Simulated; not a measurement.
# CsBe2: what a guessed cell relaxes into, part 3 of 4

Where does this trial cell of CsBe2 go when cell and atoms are let free?

DFT PBE, scalar-relativistic, plane waves, PAW. The steps go on from the part before.

### Step 7. Rough relaxation on the coarse mesh (after the kick)

The input, input.yaml:

```yaml
crystal:
  lattice:
    - [3.9014193189, 0.0, 0.0]
    - [0.0487811529, 4.7778266446, 0.0]
    - [0.1473684406, 0.0405542145, 6.9321928818]
  atoms:
    - { symbol: Cs, position: [0.4933761723, 0.4247762084, 0.4118671185] }
    - { symbol: Cs, position: [0.9914280595, 0.9223128841, 0.586754325] }
    - { symbol: Be, position: [0.7549703997, 0.4105004084, 0.9834465826] }
    - { symbol: Be, position: [0.2620362624, 0.1668143306, 0.9991938264] }
    - { symbol: Be, position: [0.7529026598, 0.9132796995, 0.0205091267] }
    - { symbol: Be, position: [0.2452864464, 0.662316469, 0.998229021] }
basis:
  ecutwfc: 420
kpoints:
  mp_grid: { grid: [4, 4, 4] }
hamiltonian:
  xc: pbe
scf:
  occupations: { method: gaussian, width: 0.1 }
  lower_state_search: "off"
output:
  forces: true
  stress: true
  eigenvalues: true
relax:
  adjacent_minimum: "off"
  f_tol: 0.04
  max_steps: 70
  cell: { stress_tol: 0.4 }
```

Command:

```bash
$ dft run input.yaml --threads 1 --pin off --max-ram 2048MiB --backend cpu --events-out ev --progress --plain --runs-dir out
```

What it wrote:

```text
Warning: RAYON_NUM_THREADS=1 ignored (pool sized by the plan → 1); use --threads N
Engine: dft, aarch64-unknown-linux-gnu
Pseudopotentials: kind: paw
Pseudopotential: Cs, paw, valence charge 9, recommended cutoff 420 eV (normal), Cs.paw
Pseudopotential: Be, paw, valence charge 2, recommended cutoff 420 eV (normal), Be.paw
Functional definition: PBE
  parameter kappa = 0.804
  parameter beta = 0.06672455060314922
  exchange = pbe_x(kappa = kappa, mu = beta*pi^2/3)
  correlation = pbe_c(beta = beta)
Crystal: 6 atoms, lattice volume = 129.218 Å³
Basis set: ecut = 420 eV, 2535 PW (Γ), exchange–correlation on 54×64×96 points (8 copies of the dense FFT grid, shifted against one another)
Bands: 19, of which v1, the nominal top of the filled ones, is band 13 counted from 1 (12 counted from 0)
Symmetry: 1 space group operations
Space group: P1 (ITA 1), of the structure as read, at distance tolerance 5.1e-5 Å
k-points: 36 of 64 (time reversal used)
Non-local potential: Cs, projectors of the file, l = 0: 3, l = 1: 2, l = 2: 2, l = 3: 2
Non-local potential: Be, projectors of the file, l = 0: 2, l = 1: 2, l = 2: 1
PAW form: soft (Blöchl's): semilocal exchange-correlation on the pseudo side does not see the compensation charge
PAW one-centre angular grid: Cs, 194 points (default); XC on 64 Gauss nodes
PAW one-centre angular grid: Be, 110 points (default); XC on 64 Gauss nodes
Initial density: superposition of atomic densities (neutral atoms: chi_scale 0, normalization atom), corrected by the library's trained network
Initial wavefunctions: pseudopotential atomic-orbital guess
Functional: x = pbe(κ = 0.804, μ = 0.2195149727645171), c = pbe(β = 0.06672455060314922)
SCF iter   1: F=—  HF=-11708.702305 eV  |F-HF|=—  |Δ(HF+E_count)|=         —  Δρ=6.45e-3  dr2=3.30e-1  ethr=1.77e-3  ⟨swp⟩=8.9  Hψ=4372  notcnv=0
preconditioner: auto → Kerker (q_TF=auto, 2.088 Å⁻¹)  [metal: Δε(μ)=0.011 eV  Ē_g=8.972 eV  σ=0.100 eV  W_gap=0.06  n_scr=18 (ndim 8)  ℏωp=15.3 eV  f_vac=0.000  D(μ)=2.96/eV (n_scr^D=16)]
SCF iter   2: F=—  HF=-11708.653778 eV  |F-HF|=—  |Δ(HF+E_count)|=   4.85e-2  Δρ=4.10e-3  dr2=1.47e-1  ethr=1.27e-3  ⟨swp⟩=1.0  Hψ=972  notcnv=0
SCF iter   3: F=—  HF=-11708.616063 eV  |F-HF|=—  |Δ(HF+E_count)|=   3.77e-2  Δρ=8.12e-4  dr2=2.02e-3  ethr=5.64e-4  ⟨swp⟩=2.6  Hψ=1059  notcnv=0  defer=3
SCF iter   4: F=—  HF=-11708.616012 eV  |F-HF|=—  |Δ(HF+E_count)|=   5.08e-5  Δρ=2.10e-4  dr2=9.14e-5  ethr=7.75e-6  ⟨swp⟩=2.5  Hψ=1147  notcnv=0  defer=15
SCF iter   5: F=—  HF=-11708.616070 eV  |F-HF|=—  |Δ(HF+E_count)|=   5.84e-5  Δρ=4.37e-5  dr2=4.55e-6  ethr=3.52e-7  ⟨swp⟩=2.5  Hψ=1112  notcnv=0  defer=47
SCF iter   6: F=—  HF=-11708.616072 eV  |F-HF|=—  |Δ(HF+E_count)|=   1.18e-6  Δρ=8.88e-6  dr2=2.46e-7  ethr=1.75e-8  ⟨swp⟩=2.8  Hψ=1098  notcnv=0  defer=47
SCF iter   7: F=-11708.616072 eV  HF=-11708.616072 eV  |F-HF|=5.09e-11  |Δ(HF+E_count)|=   8.07e-9  Δρ=2.14e-6  dr2=1.22e-8  ethr=3.85e-10  ⟨swp⟩=9.8  Hψ=3401  notcnv=0
SCF 1 converged in 7 iterations: F = -11708.616072 eV  dr2 = 1.22e-8
relax step   1: F+E_penalty+E_count = -11708.61607159 eV  Δ(F+E_penalty+E_count) = +0.000e0 eV  max|allowed force component| = 3.889e-1 eV/Å  Δτ_max = 0.0000 Å  P = +1.015 GPa  Ω = 129.218 Å³  (7 SCF iters, dr2 threshold 1.00e-7 eV, accepted)
Crystal: 6 atoms, lattice volume = 133.022 Å³
Basis set: ecut = 420 eV, 2599 PW (Γ), exchange–correlation on 54×64×96 points (8 copies of the dense FFT grid, shifted against one another)
Initial density: handed on by an earlier stage of this run
Initial wavefunctions: those handed on with the density
iter 1 solved again at ethr=4.96e-5 eV; its pass at ethr=3.10e-3 eV (dr2=1.29e-2 eV) is discarded
SCF iter   1: F=—  HF=-11708.946467 eV  |F-HF|=—  |Δ(HF+E_count)|=         —  Δρ=2.79e-3  dr2=1.26e-2  ethr=4.96e-5  ⟨swp⟩=1.7  Hψ=4799  notcnv=0
preconditioner: auto → Kerker (q_TF=auto, 2.078 Å⁻¹)  [metal: Δε(μ)=0.041 eV  Ē_g=8.903 eV  σ=0.100 eV  W_gap=0.23  n_scr=16 (ndim 8)  ℏωp=15.1 eV  f_vac=0.000  D(μ)=3.62/eV (n_scr^D=24)]
SCF iter   2: F=—  HF=-11708.945350 eV  |F-HF|=—  |Δ(HF+E_count)|=   1.12e-3  Δρ=1.63e-3  dr2=4.95e-3  ethr=4.85e-5  ⟨swp⟩=1.0  Hψ=684  notcnv=0
SCF iter   3: F=—  HF=-11708.944978 eV  |F-HF|=—  |Δ(HF+E_count)|=   3.72e-4  Δρ=2.14e-4  dr2=2.26e-4  ethr=1.90e-5  ⟨swp⟩=3.0  Hψ=1220  notcnv=0
SCF iter   4: F=—  HF=-11708.945270 eV  |F-HF|=—  |Δ(HF+E_count)|=   2.92e-4  Δρ=4.56e-5  dr2=1.02e-5  ethr=8.69e-7  ⟨swp⟩=2.8  Hψ=1088  notcnv=0
SCF iter   5: F=-11708.945269 eV  HF=-11708.945269 eV  |F-HF|=1.88e-8  |Δ(HF+E_count)|=   4.37e-7  Δρ=1.40e-5  dr2=4.94e-7  ethr=2.31e-9  ⟨swp⟩=4.7  Hψ=3526  notcnv=0
SCF 2 converged in 5 iterations: F = -11708.945269 eV  dr2 = 4.94e-7
relax step   2: F+E_penalty+E_count = -11708.94526933 eV  Δ(F+E_penalty+E_count) = -3.292e-1 eV  max|allowed force component| = 5.274e-1 eV/Å  Δτ_max = 0.1157 Å  P = +0.201 GPa  Ω = 133.022 Å³  energy of the carried Pulay correction = -2.548e-4 eV  (5 SCF iters, dr2 threshold 6.00e-7 eV, accepted)
Crystal: 6 atoms, lattice volume = 133.564 Å³
Basis set: ecut = 420 eV, 2605 PW (Γ), exchange–correlation on 54×64×96 points (8 copies of the dense FFT grid, shifted against one another)
iter 1 solved again at ethr=2.72e-4 eV; its pass at ethr=3.10e-3 eV (dr2=7.07e-2 eV) is discarded
SCF iter   1: F=—  HF=-11709.359655 eV  |F-HF|=—  |Δ(HF+E_count)|=         —  Δρ=4.81e-3  dr2=7.00e-2  ethr=2.72e-4  ⟨swp⟩=1.0  Hψ=5082  notcnv=0
preconditioner: auto → Kerker (q_TF=auto, 2.077 Å⁻¹)  [metal: Δε(μ)=0.006 eV  Ē_g=8.873 eV  σ=0.100 eV  W_gap=0.03  n_scr=16 (ndim 8)  ℏωp=15.1 eV  f_vac=0.000  D(μ)=2.86/eV (n_scr^D=16)]
SCF iter   2: F=—  HF=-11709.351833 eV  |F-HF|=—  |Δ(HF+E_count)|=   7.82e-3  Δρ=2.92e-3  dr2=3.16e-2  ethr=2.69e-4  ⟨swp⟩=1.0  Hψ=684  notcnv=0
SCF iter   3: F=—  HF=-11709.346891 eV  |F-HF|=—  |Δ(HF+E_count)|=   4.94e-3  Δρ=4.15e-4  dr2=8.78e-4  ethr=1.22e-4  ⟨swp⟩=2.4  Hψ=879  notcnv=0
SCF iter   4: F=—  HF=-11709.346839 eV  |F-HF|=—  |Δ(HF+E_count)|=   5.23e-5  Δρ=8.91e-5  dr2=2.31e-5  ethr=3.38e-6  ⟨swp⟩=2.8  Hψ=1121  notcnv=0
SCF iter   5: F=—  HF=-11709.347162 eV  |F-HF|=—  |Δ(HF+E_count)|=   3.23e-4  Δρ=2.69e-5  dr2=1.81e-6  ethr=8.90e-8  ⟨swp⟩=2.7  Hψ=1118  notcnv=0
SCF iter   6: F=-11709.347163 eV  HF=-11709.347163 eV  |F-HF|=3.35e-8  |Δ(HF+E_count)|=   2.25e-7  Δρ=7.04e-6  dr2=1.33e-7  ethr=2.31e-9  ⟨swp⟩=6.5  Hψ=3274  notcnv=0
SCF 3 converged in 6 iterations: F = -11709.347163 eV  dr2 = 1.33e-7
relax step   3: F+E_penalty+E_count = -11709.34716267 eV  Δ(F+E_penalty+E_count) = -4.019e-1 eV  max|allowed force component| = 1.376e-1 eV/Å  Δτ_max = 0.1969 Å  P = +0.732 GPa  Ω = 133.564 Å³  energy of the carried Pulay correction = -2.906e-4 eV  (6 SCF iters, dr2 threshold 6.00e-7 eV, accepted)
[... from here on, the SCF cycles and remarks between the steps are left out ...]
relax step   4: F+E_penalty+E_count = -11709.61378828 eV  Δ(F+E_penalty+E_count) = -2.666e-1 eV  max|allowed force component| = 2.032e-1 eV/Å  Δτ_max = 0.0936 Å  P = +1.680 GPa  Ω = 132.657 Å³  energy of the carried Pulay correction = -2.307e-4 eV  (5 SCF iters, dr2 threshold 6.00e-7 eV, accepted)
relax step   5: F+E_penalty+E_count = -11709.80811222 eV  Δ(F+E_penalty+E_count) = -1.943e-1 eV  max|allowed force component| = 9.210e-2 eV/Å  Δτ_max = 0.0945 Å  P = +1.517 GPa  Ω = 136.857 Å³  energy of the carried Pulay correction = -5.045e-4 eV  (6 SCF iters, dr2 threshold 6.00e-7 eV, accepted)
relax step   6: F+E_penalty+E_count = -11709.95114912 eV  Δ(F+E_penalty+E_count) = -1.430e-1 eV  max|allowed force component| = 2.595e-2 eV/Å  Δτ_max = 0.0754 Å  P = +1.076 GPa  Ω = 142.136 Å³  energy of the carried Pulay correction = -8.366e-4 eV  (6 SCF iters, dr2 threshold 6.00e-7 eV, accepted)
relax step   7: F+E_penalty+E_count = -11710.05153537 eV  Δ(F+E_penalty+E_count) = -1.004e-1 eV  max|allowed force component| = 1.322e-1 eV/Å  Δτ_max = 0.0475 Å  P = +0.941 GPa  Ω = 146.663 Å³  energy of the carried Pulay correction = -1.111e-3 eV  (7 SCF iters, dr2 threshold 6.00e-7 eV, accepted)
relax step   8: F+E_penalty+E_count = -11710.14659331 eV  Δ(F+E_penalty+E_count) = -9.506e-2 eV  max|allowed force component| = 3.469e-2 eV/Å  Δτ_max = 0.0799 Å  P = +0.860 GPa  Ω = 152.345 Å³  energy of the carried Pulay correction = -1.444e-3 eV  (7 SCF iters, dr2 threshold 6.00e-7 eV, accepted)
relax step   9: F+E_penalty+E_count = -11710.21382864 eV  Δ(F+E_penalty+E_count) = -6.724e-2 eV  max|allowed force component| = 3.986e-2 eV/Å  Δτ_max = 0.0478 Å  P = +0.565 GPa  Ω = 158.652 Å³  energy of the carried Pulay correction = -1.797e-3 eV  (8 SCF iters, dr2 threshold 6.00e-7 eV, accepted)
relax step  10: F+E_penalty+E_count = -11710.26934234 eV  Δ(F+E_penalty+E_count) = -5.551e-2 eV  max|allowed force component| = 5.378e-2 eV/Å  Δτ_max = 0.0676 Å  P = +0.470 GPa  Ω = 164.640 Å³  energy of the carried Pulay correction = -2.119e-3 eV  (8 SCF iters, dr2 threshold 6.00e-7 eV, accepted)
relax step  11: F+E_penalty+E_count = -11710.29989809 eV  Δ(F+E_penalty+E_count) = -3.056e-2 eV  max|allowed force component| = 8.075e-2 eV/Å  Δτ_max = 0.0630 Å  P = +0.165 GPa  Ω = 170.694 Å³  energy of the carried Pulay correction = -2.432e-3 eV  (7 SCF iters, dr2 threshold 6.00e-7 eV, accepted)
relax step  12: F+E_penalty+E_count = -11710.30700128 eV  Δ(F+E_penalty+E_count) = -7.103e-3 eV  max|allowed force component| = 2.967e-2 eV/Å  Δτ_max = 0.0701 Å  P = -0.057 GPa  Ω = 174.277 Å³  energy of the carried Pulay correction = -2.612e-3 eV  (7 SCF iters, dr2 threshold 6.00e-7 eV, accepted)
relax step  13: F+E_penalty+E_count = -11710.45457931 eV  Δ(F+E_penalty+E_count) = -1.476e-1 eV  max|allowed force component| = 3.132e-2 eV/Å  Δτ_max = 0.0000 Å  P = +0.433 GPa  Ω = 174.277 Å³  stress off target by 1.07e0 GPa  SCF on the basis re-selected at this cell (its energy is not comparable with the rows above)  (6 SCF iters)
relax step  14: F+E_penalty+E_count = -11710.48597775 eV  Δ(F+E_penalty+E_count) = -3.140e-2 eV  max|allowed force component| = 1.816e-2 eV/Å  Δτ_max = 0.0632 Å  P = +0.246 GPa  Ω = 180.248 Å³  energy of the carried Pulay correction = -2.795e-4 eV  (7 SCF iters, dr2 threshold 6.00e-7 eV, accepted)
relax step  15: F+E_penalty+E_count = -11710.49711552 eV  Δ(F+E_penalty+E_count) = -1.114e-2 eV  max|allowed force component| = 2.063e-2 eV/Å  Δτ_max = 0.0521 Å  P = +0.056 GPa  Ω = 186.176 Å³  energy of the carried Pulay correction = -6.225e-4 eV  (7 SCF iters, dr2 threshold 6.00e-7 eV, accepted)
Basis set: ecut = 420 eV, 3663 PW (Γ), exchange–correlation on 54×60×160 points (8 copies of the dense FFT grid, shifted against one another)
iter 1 solved again at ethr=1.55e-6 eV; its pass at ethr=3.10e-3 eV (dr2=4.03e-4 eV) is discarded
SCF iter   1: F=—  HF=-11710.497927 eV  |F-HF|=—  |Δ(HF+E_count)|=         —  Δρ=2.50e-5  dr2=1.71e-7  ethr=1.55e-6  ⟨swp⟩=3.1  Hψ=5733  notcnv=0
eigensolver tolerance schedule: the retry pair's looser diagonalisation over-reported the residual by 2362.69 of it (diagonalisation noise at an unbounded share of the residual, at the tolerance the schedule requests for it); recorded, not acted on — ethr = c·dr2/N_el stays at c = 1.0e-1
preconditioner: auto → Kerker (q_TF=auto, 1.965 Å⁻¹)  [metal: Δε(μ)=0.013 eV  Ē_g=8.515 eV  σ=0.100 eV  W_gap=0.07  n_scr=24 (ndim 8)  ℏωp=12.8 eV  f_vac=0.000  D(μ)=4.03/eV (n_scr^D=24)]
SCF iter   2: F=—  HF=-11710.497931 eV  |F-HF|=—  |Δ(HF+E_count)|=   3.84e-6  Δρ=1.34e-5  dr2=4.67e-8  ethr=6.56e-10  ⟨swp⟩=3.2  Hψ=1430  notcnv=0
SCF iter   3: F=—  HF=-11710.497932 eV  |F-HF|=—  |Δ(HF+E_count)|=   1.25e-6  Δρ=1.61e-6  dr2=6.26e-9  ethr=1.79e-10  ⟨swp⟩=2.0  Hψ=1100  notcnv=0
SCF iter   4: F=-11710.497932 eV  HF=-11710.497932 eV  |F-HF|=2.18e-11  |Δ(HF+E_count)|=   1.28e-8  Δρ=4.71e-7  dr2=1.76e-9  ethr=1.48e-11  ⟨swp⟩=6.1  Hψ=3051  notcnv=0
SCF 16 converged in 4 iterations: F = -11710.497932 eV  dr2 = 1.76e-9
relax step  16: F+E_penalty+E_count = -11710.49793248 eV  Δ(F+E_penalty+E_count) = -8.170e-4 eV  max|allowed force component| = 2.053e-2 eV/Å  Δτ_max = 0.0000 Å  P = +0.057 GPa  Ω = 186.176 Å³  stress off target by 1.59e-1 GPa  SCF on the basis re-selected at this cell (its energy is not comparable with the rows above)  (4 SCF iters)
basis re-selected at this cell: Δ(F+E_penalty+E_count) = -8.170e-4 eV, ΔP = +0.001 GPa vs the last step (what re-selecting the basis moved, of the pressure what is left beyond the Pulay correction that the steps carried, after the strain that the cell walked since its last selection, with what the two solves' SCF thresholds leave and, on support functions, any second-order correction that the steps lacked; it is no measure of the basis error at this ecutwfc). The dense FFT grid was sized anew with the basis: this SCF ran on 27×30×80 points, the steps before it on 27×30×72, so part of this shift can come from that change (see relax.cell in the input reference). This SCF's stress stands 1.59e-1 GPa from its target on what of the cell is left free (relax.cell.stress_tol is 4.00e-1 GPa) and its largest allowed force component is 2.05e-2 eV/Å (relax.f_tol is 4.00e-2 eV/Å): within both
SCF converged after 4 iterations
Free energy (F): -11710.497932 eV
Harris-Foulkes:  -11710.497932 eV  (|F-HF|=2.18e-11)
Internal energy: -11710.477785 eV  (E = F + TS)
E sigma→0 (E₀):  -11710.487859 eV
Entropy (-TS):   -0.020148 eV (-3.358 meV/atom)
Fermi energy:    4.446715 eV
--- Per-component energies (eV) ---
  E_band       = -127.912390
  E_kinetic    = 359.728976
  E_local      = -759.732825  (includes V_loc(G=0)·N_el)
  E_nonlocal   = 79.821915
  E_hartree    = 284.839775
  E_xc         = -423.066072
  E_vxc        = -330.039920  (∫ρ·V_xc dr)
  E_paw        = -10371.858100  (= ΣΔE_a)
  E_vpaw       = -47.370116  (= ΣTr[D̂ρ^β])
  E_aug_tail   = -0.000005  (compensation charges beyond the density's cutoff)
  E_ewald      = -880.211450
  E_smearing   = -0.020148  (= −TS)
  E_closure    = 0.000000  (closes the sum)
  Σ components = -11710.497932   (vs F -11710.497932, Δ=0.00e0)
--- Forces (eV/Å), atoms counted from 1 ---
  atom   1  Cs     0.00226227    -0.00146407     0.02053123
  atom   2  Cs    -0.00825270     0.00086550    -0.01981729
  atom   3  Be     0.00051911     0.00505342    -0.00144861
  atom   4  Be     0.00129473     0.00023791    -0.00194706
  atom   5  Be     0.00235156    -0.00393123     0.00495693
  atom   6  Be     0.00182426    -0.00076044    -0.00227770
  max |Σ_I F_I| component: 2.50e-6 eV/Å
--- Stress (GPa, compression-positive) ---
        0.013761      -0.000362       0.026005
       -0.000362       0.004852      -0.012609
        0.026005      -0.012609       0.153272
  P = ⅓ Tr σ = 0.0573 GPa (0.573 kbar)
--- Band table (eV; the first three rows and the last of 36) ---
  k-point 0: bands = ["-19.1406", "-19.1359", "-6.0302", "-5.9086", "-5.7558", "-5.7471", "-5.3302", "-5.3248", "-2.0209", "2.3037", "3.2206", "3.2238", "3.3261", "3.4157", "5.0169", "5.5315", "6.0643", "6.1605", "8.2217"]
  k-point 1: bands = ["-19.1406", "-19.1359", "-6.0132", "-5.9272", "-5.7552", "-5.7476", "-5.3302", "-5.3248", "-2.0117", "2.1814", "3.1968", "3.2246", "3.3199", "3.7032", "4.7301", "5.7719", "6.0100", "6.2260", "8.0482"]
  k-point 2: bands = ["-19.1405", "-19.1359", "-5.9731", "-5.9689", "-5.7546", "-5.7483", "-5.3302", "-5.3249", "-2.0024", "2.0822", "3.1916", "3.2254", "3.3198", "4.0851", "4.3721", "5.9395", "5.9827", "6.2779", "7.9418"]
  k-point 35: bands = ["-18.9413", "-18.9372", "-6.6924", "-6.6871", "-6.0931", "-6.0882", "-5.6391", "-5.6376", "0.9604", "0.9639", "1.0176", "1.0291", "4.6018", "4.6083", "5.3990", "5.4107", "7.0020", "7.0333", "7.4121"]
--- Relaxed structure (14 steps of the walk, 14 accepted, 2 SCFs on fresh bases) ---
  F+E_penalty+E_count = -11710.49793248 eV   max|allowed force component| = 2.053e-2 eV/Å   (the final SCF, on the basis selected at the relaxed cell)
  cell:  # Å, volume = 186.1764 Å³
    - [3.804479236885284, -0.02010525591818782, 0.08012252239060387]
    - [0.02294740673048158, 4.341611230774399, 0.00943179462231069]
    - [0.285862530479352, 0.04832546042053744, 11.277226372763781]
  atoms:
    - { symbol: Cs, position: [0.4702639936978852, 0.4116151623646365, 0.2776529325839936] }
    - { symbol: Cs, position: [0.953008378073976, 0.9305725930791355, 0.7222389610236374] }
    - { symbol: Be, position: [0.7714639659947644, 0.4147788327021493, 0.994687471394578] }
    - { symbol: Be, position: [0.26909205148034854, 0.1640603250229027, 0.9986332410314888] }
    - { symbol: Be, position: [0.7671066979675679, 0.9140886030308685, 0.008682792973265527] }
    - { symbol: Be, position: [0.269064912885458, 0.6648844838003085, 0.9981046011930379] }
```

Wall time 2.7 min (1 thread of Arm Neoverse V2, shared host); peak memory 0.42 GiB.

Relaxation path:

| step | energy from step 1 (eV/cell) | largest force component (eV/Å) | pressure (GPa) | volume (Å³) |
| --- | --- | --- | --- | --- |
| 1 | 0.0000 | 0.3889 | 1.01 | 129.22 |
| 2 | -0.3292 | 0.5274 | 0.20 | 133.02 |
| 3 | -0.7311 | 0.1376 | 0.73 | 133.56 |
| 4 | -0.9977 | 0.2032 | 1.68 | 132.66 |
| 5 | -1.1920 | 0.0921 | 1.52 | 136.86 |
| 6 | -1.3351 | 0.0260 | 1.08 | 142.14 |
| 7 | -1.4355 | 0.1322 | 0.94 | 146.66 |
| 8 | -1.5305 | 0.0347 | 0.86 | 152.34 |
| 9 | -1.5978 | 0.0399 | 0.56 | 158.65 |
| 10 | -1.6533 | 0.0538 | 0.47 | 164.64 |
| 11 | -1.6838 | 0.0807 | 0.17 | 170.69 |
| 12 | -1.6909 | 0.0297 | -0.06 | 174.28 |
| 13 | -1.8385 | 0.0313 | 0.43 | 174.28 |
| 14 | -1.8699 | 0.0182 | 0.25 | 180.25 |
| 15 | -1.8810 | 0.0206 | 0.06 | 186.18 |
| 16 | -1.8819 | 0.0205 | 0.06 | 186.18 |

Step 1 is the start. Steps 13, 16 each repeat the geometry before them on a plane-wave basis chosen anew, so the energy can jump there without any move.

|  | before | after | change |
| --- | --- | --- | --- |
| a (Å) | 3.901 | 3.805 | -2.5 % |
| b (Å) | 4.778 | 4.342 | -9.1 % |
| c (Å) | 6.934 | 11.281 | +62.7 % |
| α (°) | 89.65 | 89.62 | 0.0 % |
| β (°) | 88.78 | 87.34 | -1.6 % |
| γ (°) | 89.42 | 90.00 | +0.7 % |
| volume (Å³/atom) | 21.54 | 31.03 | +44.1 % |
| shortest distance (Å) | 2.257 | 2.167 | -4.0 % |
| space group (0.01 Å) | P1 | P1 | same |

(Part 3 of 4 ends here.)
